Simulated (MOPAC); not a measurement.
# PM3 run of C2H2FSi (SMILES C#C[SiH]F)

Aim: the vertical ionisation energy of C2H2FSi at PM3, from 2 runs. 

The results are computed with MOPAC 23.2.5.

7 further runs of the same task are left out: 7 set aside as unsound or not needed.

## Step 1: The system as given

C2H2FSi: 6 atoms, total charge 0, spin state doublet. As SMILES, `C#C[SiH]F`. Geometry: optimised at PM3.

Bond lengths: C1–C2 1.201 Å, C2–Si3 1.709 Å, Si3–F4 1.584 Å, C1–H5 1.064 Å, Si3–H6 1.495 Å. Angles: C1–C2–Si3 176.4°, C2–Si3–F4 114.0°, C2–C1–H5 180.0°, C2–Si3–H6 114.3°, F4–Si3–H6 113.8°.

## Step 2: The harmonic vibrations at PM3

The input, job.mop:

```
THERMO UHF DOUBLET FORCE PM3 AUX(PRECISION=6) THREADS=1
C2H2FSi

C      0.124155 1    -0.663395 1    -1.580033 1
C      0.136712 1    -0.207612 1    -0.468894 1
Si     0.262698 1     0.447964 1     1.104228 1
F     -0.434160 1    -0.428761 1     2.225096 1
H      0.113869 1    -1.067642 1    -2.564721 1
H     -0.059411 1     1.905614 1     1.190330 1
```

On the command line:

```bash
$ mopac job.mop
```

job.out:

```text
MOPAC v23.2.5
PM3 CALCULATION RESULTS
[...]
           Empirical Formula: C2 H2 Si F  =     6 atoms
      MOLECULAR POINT GROUP   :   C1
[...]
 DIPOLE           X         Y         Z       TOTAL
 POINT-CHG.     0.431     1.237     0.802     1.536
 HYBRID        -1.332    -1.103     0.021     1.729
 SUM           -0.901     0.134     0.823     1.228
          GRADIENT NORM =   0.09277
[...]
          ZERO POINT ENERGY      18.330 KCAL/MOL
[...]
 FREQUENCY           166.50         C 1 -- C 2         +31.0% (198.2%)      0.0%
[...]
 FREQUENCY           279.90         C 1 -- C 2         +49.1% (134.2%)      0.0%
[...]
 FREQUENCY           938.36         Si3 -- F 4         +69.8% ( 99.5%)     99.8%
[...]
 FREQUENCY          1920.69         Si3 -- H 6         +99.6% (100.0%)     99.9%
[...]
 FREQUENCY          2132.26         C 1 -- C 2         +65.1% (100.9%)    100.0%
[...]
 FREQUENCY          3349.60         C 1 -- H 5         +95.2% ( 99.4%)    100.0%
[...]
   TEMP. (K)   PARTITION FUNCTION   H.O.F.    ENTHALPY  HEAT CAPACITY ENTROPY
                                   KCAL/MOL   CAL/MOLE    CAL/K/MOL  CAL/K/MOL
 298.00  VIB.     0.3466D+01                  1241.3814     9.5325     6.6361
         ROT.     0.5359D+05                   888.2803     2.9808    24.6198
         INT.     0.1858D+06                  2129.6617    12.5133    31.2558
         TRA.     0.6045D+27                  1480.4672     4.9680    38.7826
         TOT.                      -23.066    3610.1289    17.4813    70.0385
 200.00  VIB.     0.1822D+01                   471.9862     6.0311     3.5518
         ROT.     0.2947D+05                   596.1613     2.9808    23.4311
[...]
           FORCE CONSTANT IN CARTESIAN COORDINATES (Millidynes/A)
    ATOM   CHEMICAL       X               Y               Z
   NUMBER   SYMBOL  FORCE CONSTANT  FORCE CONSTANT  FORCE CONSTANT
      1       C       22.477879        1.250788        1.291593
      2       C       18.733538        0.955426        1.222058
      3      Si        4.566069        2.261185        5.179620
      4       F        1.485079        1.544541        3.387351
      5       H        6.028813        0.315910        0.328095
      6       H        0.596875        0.164931        1.792678
[...]
 * JOB ENDED NORMALLY *
[...]
```

It took 0.08 s on 1 thread of Intel Xeon 6975P-C (Granite Rapids), shared host.

## Step 3: The singlet cation: the energy at PM3

The input, mol.mop:

```
charge=1 disp 1scf singlet pm3 aux(precision=9) threads=1
C2H2FSi

C      0.124155 1    -0.663395 1    -1.580033 1
C      0.136712 1    -0.207612 1    -0.468894 1
Si     0.262698 1     0.447964 1     1.104228 1
F     -0.434160 1    -0.428761 1     2.225096 1
H      0.113869 1    -1.067642 1    -2.564721 1
H     -0.059411 1     1.905614 1     1.190330 1
```

On the command line:

```bash
$ mopac mol.mop
```

mol.out, cut to the lines that bear on the results:

```text
MOPAC v23.2.5
PM3 CALCULATION RESULTS
[...]
           Empirical Formula: C2 H2 Si F  =     6 atoms
      MOLECULAR POINT GROUP   :   C1
[...]
     SCF FIELD WAS ACHIEVED
[...]
                              SUM =        151.76011 KCAL/MOL = FINAL HEAT OF FORMATION
          TOTAL ENERGY            =       -772.19000 EV
          ELECTRONIC ENERGY       =      -1653.05323 EV
          CORE-CORE REPULSION     =        880.86323 EV
          COSMO AREA              =        110.46 SQUARE ANGSTROMS
          COSMO VOLUME            =         96.67 CUBIC ANGSTROMS
          IONIZATION POTENTIAL    =         15.770475 EV
          HOMO LUMO ENERGIES (EV) =        -15.770 -7.429
          NO. OF FILLED LEVELS    =         10
          MOLECULAR WEIGHT        =         73.1217         POINT GROUP:  C1
[...]
                             CARTESIAN COORDINATES
   1    C        0.124155000    -0.663395000    -1.580033000
   2    C        0.136712000    -0.207612000    -0.468894000
   3   Si        0.262698000     0.447964000     1.104228000
   4    F       -0.434160000    -0.428761000     2.225096000
   5    H        0.113869000    -1.067642000    -2.564721000
   6    H       -0.059411000     1.905614000     1.190330000
           Empirical Formula: C2 H2 Si F  =     6 atoms
      MOLECULAR POINT GROUP   :   C1
[...]
              NET ATOMIC CHARGES AND DIPOLE CONTRIBUTIONS
  ATOM NO.   TYPE          CHARGE      No. of ELECS.   s-Pop       p-Pop
    1          C           0.096505        3.9035     1.23577     2.66773
    2          C          -0.500777        4.5008     1.29831     3.20247
    3         Si           1.452030        2.5480     0.86087     1.68710
    4          F          -0.197524        7.1975     1.60253     5.59500
    5          H           0.204384        0.7956     0.79562
    6          H          -0.054618        1.0546     1.05462
 DIPOLE           X         Y         Z       TOTAL
 POINT-CHG.     1.948     2.515     0.049     3.182
 HYBRID         0.775    -0.845    -0.623     1.305
 SUM            2.723     1.670    -0.574     3.245
[...]
 * JOB ENDED NORMALLY *
[...]
```

Run time: 0.04 s. Hardware: 1 thread of Intel Xeon 6975P-C (Granite Rapids), shared host.

## Step 4: Results

At PM3:

```
                                          quantity           value
                     run 2, PM3: heat of formation  -23.1 kcal/mol
            run 2, PM3: lowest harmonic wavenumber        166 cm⁻¹
           run 2, PM3: highest harmonic wavenumber       3350 cm⁻¹
                     run 2, PM3: zero-point energy     76.7 kJ/mol
                      singlet cation: total energy    -28.37746 Eh
                       singlet cation: HOMO energy       -15.77 eV
                       singlet cation: LUMO energy        -7.43 eV
                     singlet cation: HOMO–LUMO gap         8.34 eV
                 singlet cation: heat of formation  151.8 kcal/mol
vertical ionisation energy (to the singlet cation)        7.581 eV
```

What this shows: The vertical ionisation energy comes to 7.58 eV (731 kJ/mol). Only the singlet of the ionised species was computed; a triplet could lie lower. All 12 modes (run 2, PM3) are real, so the shape is a minimum at this level.
